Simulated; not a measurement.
# RuN: the cost of one run

Computed with an electronic-structure code (DFT PBE+U (U_eff = 3 eV on Ru d), plane waves, PAW, unless a step's input says otherwise).

1 further run of the same task is left out (it didn't finish). Runs told in other sessions of the task aren't counted.

## Step 1: The system as given

Symmetry: P4_2/mmc, No. 131, tetragonal system. Conventional cell: a = 3.599 Å, b = 3.599 Å, c = 4.480 Å, α = 90.00°, β = 90.00°, γ = 90.00°. Around Ru (site symmetry mmm) lie 4 N at 2.12 Å. N (site symmetry -4m2) has 4 Ru at 2.12 Å in its first shell of neighbours.

Coordinates:

```
CELL_PARAMETERS angstrom
3.59878 0.00000 0.00000
0.00000 3.59878 0.00000
0.00000 0.00000 4.48049
ATOMIC_POSITIONS crystal
Ru 0.00000 0.50000 0.00000
Ru 0.50000 0.00000 0.50000
N 0.00000 0.00000 0.25000
N 0.00000 0.00000 0.75000
```

Magnetic order typed: ferromagnetic.

## Step 2: From atoms, symmetry kept, no search

The input, input.yaml:

```yaml
crystal:
  lattice:
    - [3.59877661, 0.0, 0.0]
    - [0.0, 3.59877661, 0.0]
    - [0.0, 0.0, 4.48048531]
  atoms:
    - { symbol: Ru, position: [0.0, 0.5, 0.0], spin: 5.0 }
    - { symbol: Ru, position: [0.5, 0.0, 0.5], spin: 5.0 }
    - { symbol: "N", position: [0.0, 0.0, 0.25] }
    - { symbol: "N", position: [0.0, 0.0, 0.75] }
basis:
  ecutwfc: 420
  ecutrho_ratio: 4
kpoints:
  mp_grid: { grid: [5, 5, 4] }
hamiltonian:
  xc: pbe
  hubbard:
    sites: [{ site: 0, l: d, u_eff: 3.0 }, { site: 1, l: d, u_eff: 3.0 }]
scf:
  occupations: { method: gaussian, width: 0.05 }
  lower_state_search: "off"
  max_iter: 150
output:
  forces: true
  stress: true
  eigenvalues: true
  populations: true
  hubbard: { sites: [{ site: 0, l: d }, { site: 1, l: d }] }
magnetization:
  spin_polarized: true
```

Launch:

```console
$ dft run input.yaml --threads 2 --pin off --max-ram 3072MiB --backend cpu --events-out ev --progress --plain --runs-dir out
```

**Question.** How long does this run take on 2 threads of Intel Xeon Platinum 8375C at 2.90GHz (Ice Lake), shared host, and how much memory does it need?

About 3.7 s, with a peak of 0.4 GiB.
